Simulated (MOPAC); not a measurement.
# C3H4GeO (SMILES O=[C]1C=[CH][GeH2]1): PM6-DH+(6 orbitals) (COSMO dmso, active occupied 3, ci CISD, electric field (0, 1, 0.2) V/angstrom, root 1)

We compute a structure relaxation of C3H4GeO. 

The results are computed with MOPAC 23.2.5.

7 further runs of the same task are left out: 2 that didn't finish, 5 set aside as unsound or not needed.

**1. The molecule**

The species is C3H4GeO (9 atoms), meant as a singlet with charge 0. SMILES: `O=[C]1C=[CH][GeH2]1`. Geometry: a GFN2-xTB relaxation, a rough one for these elements and not checked as a minimum. The run starts from this shape.

Bond lengths: O1–C2 1.190 Å, C2–C3 1.464 Å, C3–C4 1.343 Å, C2–Ge5 2.071 Å, C4–Ge5 1.988 Å, C3–H6 1.080 Å, C4–H7 1.078 Å, Ge5–H8 1.521 Å, Ge5–H9 1.521 Å. Some angles: O1–C2–C3 133.2°, O1–C2–Ge5 137.7°, C3–C2–Ge5 89.1°, C2–C3–C4 107.1°, C3–C4–Ge5 96.2°, C2–Ge5–C4 67.6°, C2–C3–H6 123.5°, C4–C3–H6 129.4°, C3–C4–H7 124.5°, Ge5–C4–H7 139.3°.

**2. A geometry optimisation at PM6-DH+(6 orbitals) (COSMO dmso, active occupied 3, ci CISD, electric field (0, 1, 0.2) V/angstrom, root 1)**

The input, mol.xyz:

```xyz
9
PM6-DH+ optimise
O      1.503970    -1.453080     1.303200
C      0.826830    -0.725590     0.648580
C      1.133310     0.315530    -0.334070
C     -0.039270     0.812470    -0.760740
Ge    -1.190350    -0.350120     0.368520
H      2.138110     0.587550    -0.621590
H     -0.139010     1.597250    -1.493580
H     -2.151870    -1.213960    -0.433070
H     -2.081710     0.429940     1.322760
```

The input, c3h4geo.mop:

```
PM6-DH+ FIELD=(0,1.0,0.2) CISD EPS=46.8 SINGLET GNORM=1 CYCLES=200 C.I.=(6,3) MECI AUX(PRECISION=6) THREADS=1
PM6-DH+ optimise

O   1.50397 1 -1.45308 1  1.30320 1
C   0.82683 1 -0.72559 1  0.64858 1
C   1.13331 1  0.31553 1 -0.33407 1
C  -0.03927 1  0.81247 1 -0.76074 1
Ge -1.19035 1 -0.35012 1  0.36852 1
H   2.13811 1  0.58755 1 -0.62159 1
H  -0.13901 1  1.59725 1 -1.49358 1
H  -2.15187 1 -1.21396 1 -0.43307 1
H  -2.08171 1  0.42994 1  1.32276 1
```

On the command line:

```console
$ obabel mol.xyz -omop -xk "PM6-DH+ FIELD=(0,1.0,0.2) CISD EPS=46.8 SINGLET GNORM=1 CYCLES=200 C.I.=(6,3) MECI AUX(PRECISION=6) THREADS=1" -O c3h4geo.mop
$ mopac c3h4geo.mop
```

c3h4geo.out:

```text
MOPAC v23.2.5
PM6-DH+ CALCULATION RESULTS
[...]
 *  GNORM      - EXIT WHEN GRADIENT NORM DROPS BELOW 1.000
[...]
           Empirical Formula: C3 H4 O Ge  =     9 atoms
      MOLECULAR POINT GROUP   :   Cs
[...]
          *                 WARNING                   *
          *                                           *
[...]
          *              END OF WARNING               *
          *                                           *
[...]
 CYCLE:     1 TIME:   0.086 TIME LEFT:  2.00D  GRAD.:    65.714 HEAT:  18.18939
[...]
 CYCLE:    47 TIME:   0.047 TIME LEFT:  2.00D  GRAD.:     3.152 HEAT:  11.01615
[...]
     SCF FIELD WAS ACHIEVED
[...]
          FINAL HEAT OF FORMATION =         11.01614 KCAL/MOL =      46.09153 KJ/MOL
          VAN DER WAALS AREA      =        122.88 SQUARE ANGSTROMS
          DIELECTRIC ENERGY       =         -0.16987 EV
          COSMO AREA              =        122.88 SQUARE ANGSTROMS
          COSMO VOLUME            =        113.96 CUBIC ANGSTROMS
          GRADIENT NORM           =          3.15157          =       1.05052 PER ATOM
          IONIZATION POTENTIAL    =          8.975857 EV          STATE:   1 SINGLET A
          HOMO LUMO ENERGIES (EV) =         -8.976 -0.439
          NO. OF FILLED LEVELS    =         13
          MOLECULAR WEIGHT        =        128.6540         POINT GROUP:  C1
[...]
                             CARTESIAN COORDINATES
   1    O        1.473246826    -1.404801290     1.358202122
   2    C        0.782893087    -0.772940830     0.640987262
   3    C        1.129197311     0.282233421    -0.372473641
   4    C       -0.038061402     0.863238093    -0.720927692
   5   Ge       -1.203761187    -0.314385036     0.333702290
   6    H        2.133778484     0.432797998    -0.725794021
   7    H       -0.238621987     1.644251576    -1.415274475
   8    H       -1.863303525    -1.391616298    -0.500585231
   9    H       -1.868411934     0.322874079     1.513862387
           Empirical Formula: C3 H4 O Ge  =     9 atoms
      MOLECULAR POINT GROUP   :   C1
[...]
              NET ATOMIC CHARGES AND DIPOLE CONTRIBUTIONS
  ATOM NO.   TYPE          CHARGE      No. of ELECS.   s-Pop       p-Pop
    1          O          -0.365617        6.3656     1.83440     4.53121
    2          C           0.474759        3.5252     1.16789     2.35736
    3          C          -0.290405        4.2904     1.15429     3.13611
    4          C          -0.260516        4.2605     1.15167     3.10885
    5         Ge          -0.178159        4.1782     1.24961     2.92855
    6          H           0.179903        0.8201     0.82010
    7          H           0.130298        0.8697     0.86970
    8          H           0.227851        0.7721     0.77215
    9          H           0.081886        0.9181     0.91811
 DIPOLE           X         Y         Z       TOTAL
 POINT-CHG.    -2.379    -0.493    -1.253     2.734
 HYBRID         0.550     0.205    -0.331     0.674
 SUM           -1.828    -0.289    -1.584     2.436
[...]
 * JOB ENDED NORMALLY *
[...]
```

It took 3.3 s on 1 thread of Arm Neoverse N1, shared host.

Steps, from the record of the run:

| step | energy from the first frame kept (eV) | largest force (eV/Å) |
| --- | --- | --- |
| 0 | 0.0000 | 1.9066 |
| 2 | -0.0786 | 0.7918 |
| 4 | -0.1714 | 1.2490 |
| 6 | -0.2361 | 0.9768 |
| 8 | -0.2751 | 0.2717 |
| 10 | -0.3002 | 0.3667 |
| 12 | -0.3055 | 0.1255 |
| 14 | -0.3076 | 0.1224 |
| 16 | -0.3086 | 0.1171 |
| 18 | -0.3094 | 0.1034 |
| 20 | -0.3095 | 0.0962 |
| 22 | -0.3107 | 0.0977 |
| 24 | -0.3108 | 0.0972 |
| 26 | -0.3108 | 0.0980 |
| 28 | -0.3110 | 0.0963 |
| 30 | -0.3108 | 0.1002 |
| 32 | -0.3111 | 0.0955 |
| 34 | -0.3110 | 0.0975 |
| 36 | -0.3110 | 0.1022 |
| 38 | -0.3111 | 0.0976 |
| 40 | -0.3109 | 0.1014 |
| 42 | -0.3108 | 0.1042 |
| 44 | -0.3110 | 0.0990 |
| 46 | -0.3111 | 0.0976 |

After the run. Bond lengths: O1–C2 1.179 Å, C2–C3 1.503 Å, C3–C4 1.350 Å, C2–Ge5 2.062 Å, C4–Ge5 1.964 Å, C3–H6 1.075 Å, C4–H7 1.064 Å, Ge5–H8 1.514 Å, Ge5–H9 1.497 Å. Some angles: O1–C2–C3 130.6°, O1–C2–Ge5 140.7°, C3–C2–Ge5 88.0°, C2–C3–C4 106.1°, C3–C4–Ge5 96.7°, C2–Ge5–C4 69.0°, C2–C3–H6 122.3°, C4–C3–H6 131.5°, C3–C4–H7 130.3°, Ge5–C4–H7 132.7°.

The roots found:

| excited state | energy (eV) | label |
| --- | --- | --- |
| 1 | 2.389 | triplet |
| 2 | 2.615 | singlet |
| 3 | 2.766 | triplet |
| 4 | 3.417 | triplet |
| 5 | 3.446 | singlet |
| 6 | 4.040 | triplet |
| 7 | 4.247 | singlet |
| 8 | 4.268 | triplet |
| 9 | 4.533 | singlet |
| 10 | 4.845 | triplet |
| 11 | 4.950 | triplet |
| 12 | 5.145 | singlet |
| 13 | 5.419 | singlet |
| 14 | 5.647 | singlet |
| 15 | 5.792 | quintet |
| 16 | 5.886 | triplet |
| 17 | 5.984 | triplet |
| 18 | 6.056 | singlet |
| 19 | 6.080 | triplet |
| 20 | 6.082 | singlet |

**3. What came out**

Level: PM6-DH+(6 orbitals) (COSMO dmso, active occupied 3, ci CISD, electric field (0, 1, 0.2) V/angstrom, root 1).

```
                                         quantity          value
                                    dipole moment         2.44 D
                                    HOMO–LUMO gap        8.54 eV
                                heat of formation  11.0 kcal/mol
lowest excitation energy within this active space        2.39 eV
```

**Reading.** At the final geometry: Bond lengths: O1–C2 1.179 Å, C2–C3 1.503 Å, C3–C4 1.350 Å, C2–Ge5 2.062 Å, C4–Ge5 1.964 Å, C3–H6 1.075 Å, C4–H7 1.064 Å, Ge5–H8 1.514 Å, Ge5–H9 1.497 Å. Some angles: O1–C2–C3 130.6°, O1–C2–Ge5 140.7°, C3–C2–Ge5 88.0°, C2–C3–C4 106.1°, C3–C4–Ge5 96.7°, C2–Ge5–C4 69.0°, C2–C3–H6 122.3°, C4–C3–H6 131.5°, C3–C4–H7 130.3°, Ge5–C4–H7 132.7°. The optimisation stopped short of its gradient threshold. The optimisation took 46 steps and changed the energy by -0.311 eV.
